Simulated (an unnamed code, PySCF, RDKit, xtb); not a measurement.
# C3H10GeOSi: which of the isomers drawn lies lowest?

A sample of isomers of C3H10GeOSi is drawn. Aim: find which of them has the lowest free energy at 298.15 K, then its properties. The sample is small against all isomers, and the most stable one of this formula need not be in it.

The funnel: GFN2-xTB relaxations, single points with a density functional, relaxations at PBE-D3(BJ)/def2-SVP, harmonic vibrations (at GFN2-xTB), and a last energy at a higher level. All values are calculated.

## (1) Candidates

Isomers were taken from a list of plausible structures; this is a sample, not all of them. That gives 14 candidates.

```tsv
label	SMILES	spin
c113	CO[C@H]1[CH2][GeH2][SiH2]1	singlet
c137	C=[CH][GeH2][SiH2]OC	singlet
c177	C=C(C)[SiH2][O][GeH3]	singlet
c223	C=[C]([SiH3])[GeH2][O]C	singlet
c230	C=CC[SiH2][O][GeH3]	singlet
c425	CO[C@H]1C[SiH2][GeH2]1	singlet
c618	[GeH3][O][C@@H]1CC[SiH2]1	singlet
c652	C=[C]([GeH3])OC[SiH3]	singlet
c744	[SiH3][O][GeH2][CH]1CC1	singlet
c765	CC[SiH2][GeH2][CH]=O	singlet
c844	C=[CH][GeH2][O][SiH2]C	singlet
c860	[GeH3][SiH2]OC1CC1	singlet
c877	[SiH3][O][GeH]1[CH2]C[CH2]1	singlet
c966	C[C](=O)[GeH2][CH2][SiH3]	singlet
```

Candidates are built by distance geometry, with a force field where one applies, in up to four conformers (letters a to d).

## (2) Search with GFN2-xTB

All 41 starts are relaxed the same way. One of them, c223c (taken from a list of plausible isomers, embedded by distance geometry and UFF), in full:

start.xyz

```xyz
16
c223c
C      2.816446    -1.023209    -0.215054
C      1.861386    -0.274959     0.189680
C     -0.331470    -2.161788    -2.456165
Ge     0.237474    -0.138921    -0.949273
O     -0.476807    -1.691136    -1.116390
Si     1.864778     0.620969     1.736340
H      3.740260    -1.119723     0.427656
H      2.839461    -1.585590    -1.130452
H      2.062883    -0.307626     2.882380
H      3.071247     1.585412     1.756825
H      0.630433     1.403119     1.959160
H      0.672814     0.483997    -2.319043
H     -0.724327     0.875581    -0.247733
H      0.809606    -2.294225    -2.662943
H     -0.754162    -1.485982    -3.139522
H     -0.755784    -3.190319    -2.553163
```

Launch:

```console
xtb start.xyz --gfn 2 --opt
```

Output (excerpt; [...] marks lines left out):

```text
* xtb version 6.7.1
[...]
          :  # basis functions                  46          :
[...]
          :  # electrons                        36          :
[...]
          :  Hamiltonian                  GFN2-xTB          :
[...]
          :  net charge                          0          :
          :  unpaired electrons                  0          :
[...]
   *** convergence criteria satisfied after 14 iterations ***
[...]
   *** GEOMETRY OPTIMIZATION CONVERGED AFTER 61 ITERATIONS ***
[...]
   *** convergence criteria satisfied after 3 iterations ***
[...]
         ::                     SUMMARY                     ::
         :::::::::::::::::::::::::::::::::::::::::::::::::::::
         :: total energy             -19.203167672578 Eh    ::
         :: gradient norm              0.000565504960 Eh/a0 ::
         :: HOMO-LUMO gap              3.938061982702 eV    ::
         ::.................................................::
         :: SCC energy               -19.408343156652 Eh    ::
         :: -> isotropic ES            0.029570275819 Eh    ::
         :: -> anisotropic ES          0.003915684909 Eh    ::
         :: -> anisotropic XC          0.008080880610 Eh    ::
         :: -> dispersion             -0.011756322008 Eh    ::
         :: repulsion energy           0.205175484074 Eh    ::
         :: add. restraining           0.000000000000 Eh    ::
         :: total charge              -0.000000000000 e     ::
         :::::::::::::::::::::::::::::::::::::::::::::::::::::
[...]
        18        2.0000           -0.3855708             -10.4919 (HOMO)
        19                         -0.2408497              -6.5539 (LUMO)
[...]
          | TOTAL ENERGY              -19.203167672578 Eh   |
          | GRADIENT NORM               0.000565504960 Eh/α |
          | HOMO-LUMO GAP               3.938061982702 eV   |
           -------------------------------------------------
[...]
```

## (3) What the search left

41 of the 41 relaxations converged; 1 ended on a minimum already found. 40 distinct structures remain, the lowest 22 here:

```tsv
label	start	SMILES after	spin	energy (kcal/mol)
c744c	drawn	[SiH3][O][GeH2][CH]1CC1	singlet	0.0
c744a	drawn	[SiH3][O][GeH2][CH]1CC1	singlet	0.2
c744b	drawn	[SiH3][O][GeH2][CH]1CC1	singlet	0.8
c877a	drawn	[SiH3][O][GeH]1[CH2]C[CH2]1	singlet	2.0
c877b	drawn	[SiH3][O][GeH]1[CH2]C[CH2]1	singlet	2.2
c230d	drawn	C=CC[SiH2][O][GeH3]	singlet	6.0
c230a	drawn	C=CC[SiH2][O][GeH3]	singlet	6.1
c177b	drawn	C=C(C)[SiH2][O][GeH3]	singlet	6.5
c177c	drawn	C=C(C)[SiH2][O][GeH3]	singlet	6.5
c230c	drawn	C=CC[SiH2][O][GeH3]	singlet	6.9
c177d	drawn	C=C(C)[SiH2][O][GeH3]	singlet	7.4
c230b	drawn	C=CC[SiH2][O][GeH3]	singlet	7.9
c860c	drawn	[GeH3][SiH2]OC1CC1	singlet	11.7
c860a	drawn	[GeH3][SiH2]OC1CC1	singlet	12.3
c860b	drawn	[GeH3][SiH2]OC1CC1	singlet	12.7
c844d	drawn	C=[CH][GeH2][O][SiH2]C	singlet	13.9
c844b	drawn	C=[CH][GeH2][O][SiH2]C	singlet	14.0
c844c	drawn	C=[CH][GeH2][O][SiH2]C	singlet	14.2
c844a	drawn	C=[CH][GeH2][O][SiH2]C	singlet	14.5
c137d	drawn	C=[CH][GeH2][SiH2]OC	singlet	28.0
c137a	drawn	C=[CH][GeH2][SiH2]OC	singlet	28.3
c137b	drawn	C=[CH][GeH2][SiH2]OC	singlet	28.4
```

## (4) Single points on the low minima

A choice of the minima (the low ones first, few conformers of a pattern, up to a cap) and the lowest that fell apart get a single point at r2SCAN-D4/def2-SVP on the tight-binding geometry, and one at HF/STO-3G for comparison. The lowest singlets are also tried as triplets at the same geometry (label ending in t). Within 30 kcal/mol but not screened, among others: c744b, c230c, c177d, c230b, c860b, c844c, c844a, c137b, c137c. The first, c744c:

input.yaml

```yaml
crystal:
  periodic: [false, false, false]
  atoms:
    - symbol: C
      position_ang: [-1.003479, -2.168808, -0.575427]
    - symbol: C
      position_ang: [-0.920640, -1.147111, -1.674441]
    - symbol: C
      position_ang: [0.219623, -2.077939, -1.442606]
    - symbol: Ge
      position_ang: [-0.950581, -1.594870, 1.301174]
    - symbol: O
      position_ang: [0.215542, -0.318793, 1.494182]
    - symbol: Si
      position_ang: [1.640084, 0.388535, 1.193257]
    - symbol: H
      position_ang: [1.544289, 1.080155, -0.096187]
    - symbol: H
      position_ang: [2.700327, -0.622157, 1.134324]
    - symbol: H
      position_ang: [1.816890, 1.311040, 2.310149]
    - symbol: H
      position_ang: [-2.216389, -0.937456, 1.795312]
    - symbol: H
      position_ang: [-0.515284, -2.677976, 2.265090]
    - symbol: H
      position_ang: [-1.652821, -3.015778, -0.763171]
    - symbol: H
      position_ang: [-0.786291, -0.111624, -1.393421]
    - symbol: H
      position_ang: [-1.535123, -1.284981, -2.552442]
    - symbol: H
      position_ang: [0.397665, -2.867522, -2.158507]
    - symbol: H
      position_ang: [1.122086, -1.667294, -1.010995]
basis:
  gaussian:
    orbitals: def2-SVP
hamiltonian:
  xc: {name: r2SCAN}
  dispersion: d4
scf:
  lower_state_search: off
```

Launch:

```console
dft run input.yaml --threads 4 --pin off --max-ram 7830MiB --events-out events.jsonl --progress --plain --runs-dir runs
```

Output (excerpt; [...] marks lines left out):

```text
Warning: RAYON_NUM_THREADS=4 ignored (pool sized by the plan → 4); use --threads N
Functional definition: r2SCAN
  name "r2SCAN"
[...]
1744 factors; their error is unknown
[...]
mean field -69699.83693916 eV, -2561.4217632678 hartree, gradient 8.3e-6 eV, S^2 0.000000; 0 other end points of the search recorded, 0 dependent functions left out
reference -69699.83695197 eV, -2561.4217637387 hartree; 41, 41 occupied and 115, 115 virtual orbitals, 1744 factors
Total energy: -69699.94123605 eV, -2561.4255961079 hartree
Checks for a lower state left out: stability, starts, cluster_reference, orbital_swaps, neighbouring_geometries, increment
```

Wall time 2.1 s (4 threads of Arm Neoverse V2, shared host); peak memory 0.23 GiB.

Relative energies in kcal/mol, each column from its lowest structure that stays in one piece:

```tsv
label	SMILES	spin	GFN2-xTB	HF/STO-3G	r2SCAN-D4/def2-SVP
c844b	C=[CH][GeH2][O][SiH2]C	singlet	14.0	12.1	0.0
c844d	C=[CH][GeH2][O][SiH2]C	singlet	13.9	11.8	0.0
c877a	[SiH3][O][GeH]1[CH2]C[CH2]1	singlet	2.0	0.0	2.7
c877b	[SiH3][O][GeH]1[CH2]C[CH2]1	singlet	2.2	0.6	3.1
c230a	C=CC[SiH2][O][GeH3]	singlet	6.1	20.4	5.0
c230d	C=CC[SiH2][O][GeH3]	singlet	6.0	20.7	5.1
c177b	C=C(C)[SiH2][O][GeH3]	singlet	6.5	17.4	5.2
c177c	C=C(C)[SiH2][O][GeH3]	singlet	6.5	19.6	6.3
c744a	[SiH3][O][GeH2][CH]1CC1	singlet	0.2	17.5	11.2
c744c	[SiH3][O][GeH2][CH]1CC1	singlet	0.0	19.9	11.5
c137a	C=[CH][GeH2][SiH2]OC	singlet	28.3	28.8	29.2
c137d	C=[CH][GeH2][SiH2]OC	singlet	28.0	29.2	30.6
c860a	[GeH3][SiH2]OC1CC1	singlet	12.3	23.9	31.0
c860c	[GeH3][SiH2]OC1CC1	singlet	11.7	22.9	31.5
c844bt	C=[CH][GeH2][O][SiH2]C	triplet	–	–	95.8
c877at	[SiH3][O][GeH]1[CH2]C[CH2]1	triplet	–	–	146.6
```

Measured from c844b, GFN2-xTB misplaces c860c by 34 kcal/mol against r2SCAN-D4/def2-SVP, so minima dropped on its energies alone could hide the lowest isomer.

## (5) Refinement at PBE-D3(BJ)/def2-SVP

5 candidates are relaxed at PBE-D3(BJ)/def2-SVP (chosen among the lowest in one piece, one conformer a pattern). The first, c844b:

input.yaml

```yaml
basis:
  gaussian:
    orbitals: def2-SVP
crystal:
  periodic: [false, false, false]
  atoms:
    - {symbol: C, position_ang: [-1.719817, -1.581222, 1.398844]}
    - {symbol: C, position_ang: [-1.245231, -1.626379, 0.164661]}
    - {symbol: C, position_ang: [0.854877, 1.484973, -0.146958]}
    - {symbol: Ge, position_ang: [-2.124214, -0.803506, -1.375139]}
    - {symbol: O, position_ang: [-1.050759, 0.391452, -2.059667]}
    - {symbol: Si, position_ang: [-0.138063, 1.701850, -1.751179]}
    - {symbol: H, position_ang: [-1.203179, -2.024511, 2.237492]}
    - {symbol: H, position_ang: [-2.660325, -1.100744, 1.621430]}
    - {symbol: H, position_ang: [-0.297149, -2.116080, -0.024940]}
    - {symbol: H, position_ang: [-3.398631, -0.084627, -0.995617]}
    - {symbol: H, position_ang: [-2.334052, -1.717243, -2.555660]}
    - {symbol: H, position_ang: [0.729088, 1.764079, -2.928100]}
    - {symbol: H, position_ang: [-1.026023, 2.864703, -1.634938]}
    - {symbol: H, position_ang: [1.436356, 2.373327, 0.076883]}
    - {symbol: H, position_ang: [0.201415, 1.292835, 0.701415]}
    - {symbol: H, position_ang: [1.546586, 0.649952, -0.219819]}
hamiltonian:
  xc: pbe
  dispersion: d3bj
scf:
  lower_state_search: off
relax:
  f_tol: 0.006
```

Launch:

```console
dft run input.yaml --threads 4 --pin off --max-ram 7830MiB --events-out events.jsonl --progress --plain --runs-dir runs
```

Output (excerpt; [...] marks lines left out):

```text
Warning: RAYON_NUM_THREADS=4 ignored (pool sized by the plan → 4); use --threads N
[...]
Functional definition: PBE
  name "PBE"
[...]
1744 factors; their error is unknown
[...]
mean field -69684.45860783 eV, -2560.8566200153 hartree, gradient 3.4e-6 eV, S^2 0.000000; 0 other end points of the search recorded, 0 dependent functions left out
[...]
reference -69684.45865413 eV, -2560.8566217168 hartree; 41, 41 occupied and 115, 115 virtual orbitals, 1744 factors
[...]
Atom 12 at    -1.347451     2.490383    -0.896186 Å, force    -0.002302     0.001572     0.001836 eV/Å
Atom 13 at     1.555561     2.299341     0.061822 Å, force    -0.000196    -0.000691    -0.000823 eV/Å
Atom 14 at     0.717468     0.791767     0.567718 Å, force     0.000014     0.001666    -0.002960 eV/Å
Atom 15 at     1.926293     0.746046    -0.761465 Å, force    -0.001201     0.001798     0.000238 eV/Å
Dipole moment:    -0.008766    -0.199732     0.384666 e Å
Checks for a lower state left out: stability, starts, cluster_reference, orbital_swaps, neighbouring_geometries, increment
```

Wall time 45 s (4 threads of Arm Neoverse V2, shared host); peak memory 0.23 GiB.

Energy change by step (eV): 0.0000, -0.2364, -0.2366, -0.2467, -0.2706, -0.2755, -0.2795, -0.2835, -0.2854, -0.2868, -0.2884, -0.2869, -0.2900, -0.2913, -0.2924, -0.2928, -0.2931, -0.2934, -0.2937, -0.2940, -0.2943, -0.2946, -0.2943, -0.2950, -0.2954, -0.2955, -0.2956, -0.2957, -0.2958, -0.2958.

After the run. Bond lengths: C1–C2 1.347 Å, C2–Ge4 1.950 Å, Ge4–O5 1.804 Å, C3–Si6 1.883 Å, O5–Si6 1.681 Å, C1–H7 1.104 Å, C1–H8 1.105 Å, C2–H9 1.105 Å, Ge4–H10 1.556 Å, Ge4–H11 1.548 Å, Si6–H12 1.504 Å, Si6–H13 1.512 Å, C3–H14 1.110 Å, C3–H15 1.109 Å, C3–H16 1.109 Å. Some angles: C1–C2–Ge4 122.0°, C2–Ge4–O5 109.6°, Ge4–O5–Si6 130.3°, C3–Si6–O5 111.7°, C1–C2–H9 119.5°, Ge4–C2–H9 118.6°, C2–C1–H7 122.2°, C2–C1–H8 121.8°, C2–Ge4–H10 108.5°, C2–Ge4–H11 112.9°.

## (6) Ranking at PBE-D3(BJ)/def2-SVP

```tsv
label	spin	r2SCAN-D4/def2-SVP (kcal/mol)	PBE-D3(BJ)/def2-SVP, relaxed (kcal/mol)	time
c844b	singlet	0.0	0.0	45 s
c877a	singlet	2.7	1.2	17 s
c230a	singlet	5.0	3.5	36 s
c177b	singlet	5.2	4.2	33 s
c744a	singlet	11.2	10.5	30 s
```

c844b: Bond lengths: C1–C2 1.347 Å, C2–Ge4 1.950 Å, Ge4–O5 1.804 Å, C3–Si6 1.883 Å, O5–Si6 1.681 Å, C1–H7 1.104 Å, C1–H8 1.105 Å, C2–H9 1.105 Å, Ge4–H10 1.556 Å, Ge4–H11 1.548 Å, Si6–H12 1.504 Å, Si6–H13 1.512 Å, C3–H14 1.110 Å, C3–H15 1.109 Å, C3–H16 1.109 Å. Some angles: C1–C2–Ge4 122.0°, C2–Ge4–O5 109.6°, Ge4–O5–Si6 130.3°, C3–Si6–O5 111.7°, C1–C2–H9 119.5°, Ge4–C2–H9 118.6°, C2–C1–H7 122.2°, C2–C1–H8 121.8°, C2–Ge4–H10 108.5°, C2–Ge4–H11 112.9°.

c877a: Bond lengths: C1–C2 1.559 Å, C2–C3 1.559 Å, C1–Ge4 1.991 Å, C3–Ge4 1.992 Å, Ge4–O5 1.808 Å, O5–Si6 1.674 Å, Si6–H7 1.502 Å, Si6–H8 1.509 Å, Si6–H9 1.510 Å, Ge4–H10 1.552 Å, C1–H11 1.107 Å, C1–H12 1.110 Å, C2–H13 1.111 Å, C2–H14 1.110 Å, C3–H15 1.110 Å, C3–H16 1.107 Å. Some angles: C1–C2–C3 103.2°, C2–C1–Ge4 87.5°, C2–C3–Ge4 87.5°, C1–Ge4–C3 75.6°, C1–Ge4–O5 118.2°, C3–Ge4–O5 118.2°, Ge4–O5–Si6 131.6°, C1–C2–H13 113.9°, C1–C2–H14 109.7°, C3–C2–H13 113.9°.

c230a: Bond lengths: C1–C2 1.348 Å, C2–C3 1.497 Å, Ge4–O5 1.803 Å, C3–Si6 1.903 Å, O5–Si6 1.672 Å, C1–H7 1.103 Å, C1–H8 1.101 Å, C2–H9 1.106 Å, C3–H10 1.113 Å, C3–H11 1.111 Å, Si6–H12 1.511 Å, Si6–H13 1.504 Å, Ge4–H14 1.549 Å, Ge4–H15 1.551 Å, Ge4–H16 1.553 Å. Some angles: C1–C2–C3 125.8°, C2–C3–Si6 110.8°, Ge4–O5–Si6 132.3°, C3–Si6–O5 110.9°, C1–C2–H9 118.3°, C3–C2–H9 115.8°, C2–C1–H7 121.4°, C2–C1–H8 121.4°, C2–C3–H10 111.7°, C2–C3–H11 111.6°.

c177b: Bond lengths: C1–C2 1.351 Å, C2–C3 1.508 Å, Ge4–O5 1.802 Å, C2–Si6 1.887 Å, O5–Si6 1.677 Å, C1–H7 1.106 Å, C1–H8 1.103 Å, C3–H9 1.109 Å, C3–H10 1.112 Å, C3–H11 1.112 Å, Si6–H12 1.505 Å, Si6–H13 1.513 Å, Ge4–H14 1.548 Å, Ge4–H15 1.554 Å, Ge4–H16 1.552 Å. Some angles: C1–C2–C3 122.9°, C1–C2–Si6 119.1°, C3–C2–Si6 118.0°, Ge4–O5–Si6 131.2°, C2–Si6–O5 111.5°, C2–C1–H7 121.7°, C2–C1–H8 121.6°, C2–C3–H9 112.0°, C2–C3–H10 111.3°, C2–C3–H11 111.3°.

## (7) Vibrations and thermal terms

The lowest few in one piece go on as finalists. In this search the thermal terms come from GFN2-xTB at its own nearest minimum. The first, c844b:

start.xyz

```xyz
16
c844b
C     -1.944961    -1.314534     1.382275
C     -1.317834    -1.567572     0.217665
C      1.115072     1.348832    -0.304930
Ge    -2.014846    -0.931842    -1.489295
O     -0.871162     0.267891    -2.201274
Si    -0.248133     1.690649    -1.558375
H     -1.550098    -1.666750     2.351595
H     -2.888002    -0.740881     1.423003
H     -0.373510    -2.141760     0.222021
H     -3.383535    -0.237643    -1.234804
H     -2.101979    -2.049455    -2.557475
H      0.297996     2.484387    -2.713587
H     -1.347451     2.490383    -0.896186
H      1.555561     2.299341     0.061822
H      0.717468     0.791767     0.567718
H      1.926293     0.746046    -0.761465
```

Launch:

```console
xtb start.xyz --gfn 2 --ohess tight
```

Output (excerpt; [...] marks lines left out):

```text
[...]
         ::                     SUMMARY                     ::
         :::::::::::::::::::::::::::::::::::::::::::::::::::::
         :: total energy             -19.265768501746 Eh    ::
         :: gradient norm              0.000091994882 Eh/a0 ::
         :: HOMO-LUMO gap              4.225036971992 eV    ::
         ::.................................................::
         :: SCC energy               -19.490403347427 Eh    ::
         :: -> isotropic ES            0.036563192740 Eh    ::
         :: -> anisotropic ES          0.002341351130 Eh    ::
         :: -> anisotropic XC          0.007823212654 Eh    ::
         :: -> dispersion             -0.011019090384 Eh    ::
         :: repulsion energy           0.224634845682 Eh    ::
         :: add. restraining           0.000000000000 Eh    ::
         :: total charge               0.000000000000 e     ::
         :::::::::::::::::::::::::::::::::::::::::::::::::::::
[...]
          | TOTAL ENERGY              -19.265768501741 Eh   |
          | TOTAL ENTHALPY            -19.142290801777 Eh   |
          | TOTAL FREE ENERGY         -19.191343263511 Eh   |
          | GRADIENT NORM               0.000091899090 Eh/α |
[...]
```

## (8) Zero-point energy and free-energy terms

As xtb prints them, at 298.15 K, with its own treatment of low modes:

```tsv
label	SMILES	spin	lowest mode (cm⁻¹)	zero-point (kcal/mol)	G − E (kcal/mol)
c844b	C=[CH][GeH2][O][SiH2]C	singlet	14	70.1	46.7
c877a	[SiH3][O][GeH]1[CH2]C[CH2]1	singlet	19	71.9	49.6
c230a	C=CC[SiH2][O][GeH3]	singlet	34	69.8	47.3
c177b	C=C(C)[SiH2][O][GeH3]	singlet	26	69.5	46.8
c744a	[SiH3][O][GeH2][CH]1CC1	singlet	24	70.3	47.6
```

## (9) Energies at the top level

Single points at CCSD(T)/def2-SVP + MP2/def2-TZVPP - MP2/def2-SVP on the refined geometries decide the order.

c844b, CCSD(T)/def2-SVP:

input.yaml

```yaml
crystal:
  periodic: [false, false, false]
  atoms:
    - symbol: C
      position_ang: [-1.944961, -1.314534, 1.382275]
    - symbol: C
      position_ang: [-1.317834, -1.567572, 0.217665]
    - symbol: C
      position_ang: [1.115072, 1.348832, -0.304930]
    - symbol: Ge
      position_ang: [-2.014846, -0.931842, -1.489295]
    - symbol: O
      position_ang: [-0.871162, 0.267891, -2.201274]
    - symbol: Si
      position_ang: [-0.248133, 1.690649, -1.558375]
    - symbol: H
      position_ang: [-1.550098, -1.666750, 2.351595]
    - symbol: H
      position_ang: [-2.888002, -0.740881, 1.423003]
    - symbol: H
      position_ang: [-0.373510, -2.141760, 0.222021]
    - symbol: H
      position_ang: [-3.383535, -0.237643, -1.234804]
    - symbol: H
      position_ang: [-2.101979, -2.049455, -2.557475]
    - symbol: H
      position_ang: [0.297996, 2.484387, -2.713587]
    - symbol: H
      position_ang: [-1.347451, 2.490383, -0.896186]
    - symbol: H
      position_ang: [1.555561, 2.299341, 0.061822]
    - symbol: H
      position_ang: [0.717468, 0.791767, 0.567718]
    - symbol: H
      position_ang: [1.926293, 0.746046, -0.761465]
basis:
  gaussian: {orbitals: def2-SVP}
correlation: {method: ccsd_t, frozen_orbitals: {C: 1, Si: 5, H: 0, O: 1, Ge: 9}}
```

Launch:

```console
dft run input.yaml --threads 4 --pin off --max-ram 7830MiB --events-out events.jsonl --progress --plain --runs-dir runs
```

Output (excerpt; [...] marks lines left out):

```text
Warning: RAYON_NUM_THREADS=4 ignored (pool sized by the plan → 4); use --threads N
Functional definition: HF
  name "HF"
[...]
1566 factors; integrals over basis functions are off by at most 1.3e-3 eV
[...]
mean field -69610.39680165 eV, -2558.1348988389 hartree, gradient 5.1e-6 eV, S^2 0.000000; 0 other end points of the search recorded, 0 dependent functions left out; unrestricted orbitals would lower it
18 core orbitals not correlated: weight in the atoms' cores, before any rotation towards them, 1.000 or more for the frozen orbitals, at most 0.000 for the correlated occupied ones
reference -69610.39680165 eV, -2558.1348988389 hartree; 23, 23 occupied and 115, 115 virtual orbitals, 1566 factors
second order -25.25076522 eV of doubles, -0.00000000 eV of singles
cycle   1  -25.96751093 eV  change   -7.2e-1 eV  update   1.3e-1
[...]
cycle   9  -26.94656052 eV  change   -2.0e-5 eV  update   3.4e-5
perturbative correction -0.82362314 eV, -0.0302675922 hartree
Total energy: -69638.16698531 eV, -2559.1554342652 hartree
```

It took 35 s on 4 threads of Arm Neoverse V2, shared host; peak memory 1.5 GiB.

## (10) c844b at MP2/def2-TZVPP

input.yaml

```yaml
crystal:
  periodic: [false, false, false]
  atoms:
    - {symbol: C, position_ang: [-1.944961, -1.314534, 1.382275]}
    - {symbol: C, position_ang: [-1.317834, -1.567572, 0.217665]}
    - {symbol: C, position_ang: [1.115072, 1.348832, -0.304930]}
    - {symbol: Ge, position_ang: [-2.014846, -0.931842, -1.489295]}
    - {symbol: O, position_ang: [-0.871162, 0.267891, -2.201274]}
    - {symbol: Si, position_ang: [-0.248133, 1.690649, -1.558375]}
    - {symbol: H, position_ang: [-1.550098, -1.666750, 2.351595]}
    - {symbol: H, position_ang: [-2.888002, -0.740881, 1.423003]}
    - {symbol: H, position_ang: [-0.373510, -2.141760, 0.222021]}
    - {symbol: H, position_ang: [-3.383535, -0.237643, -1.234804]}
    - {symbol: H, position_ang: [-2.101979, -2.049455, -2.557475]}
    - {symbol: H, position_ang: [0.297996, 2.484387, -2.713587]}
    - {symbol: H, position_ang: [-1.347451, 2.490383, -0.896186]}
    - {symbol: H, position_ang: [1.555561, 2.299341, 0.061822]}
    - {symbol: H, position_ang: [0.717468, 0.791767, 0.567718]}
    - {symbol: H, position_ang: [1.926293, 0.746046, -0.761465]}
basis:
  gaussian:
    orbitals: def2-TZVPP
correlation:
  method: mp2
  frozen_orbitals: {C: 1, Si: 5, H: 0, O: 1, Ge: 9}
magnetization:
  spin_polarized: false
  initial_magnetization: 0
```

Launch:

```console
dft run input.yaml --threads 4 --pin off --max-ram 7830MiB --events-out events.jsonl --progress --plain --runs-dir runs
```

Output (excerpt; [...] marks lines left out):

```text
Warning: RAYON_NUM_THREADS=4 ignored (pool sized by the plan → 4); use --threads N
[... 2 set-up lines as earlier in the session ...]
[...]
2087 factors; integrals over basis functions are off by at most 1.0e-3 eV
[...]
mean field -69626.66868241 eV, -2558.7328794274 hartree, gradient 2.4e-6 eV, S^2 0.000000; 0 other end points of the search recorded, 0 dependent functions left out; unrestricted orbitals would lower it
18 core orbitals not correlated: weight in the atoms' cores, before any rotation towards them, 1.000 or more for the frozen orbitals, at most 0.000 for the correlated occupied ones
reference -69626.66868241 eV, -2558.7328794274 hartree; 23, 23 occupied and 313, 313 virtual orbitals, 2087 factors
second order -30.57656590 eV of doubles, -0.00000000 eV of singles
Total energy: -69657.24524831 eV, -2559.8565474988 hartree
```

Wall time 10 s (4 threads of Arm Neoverse V2, shared host); peak memory 1.3 GiB.

[end of part 1 of 2]
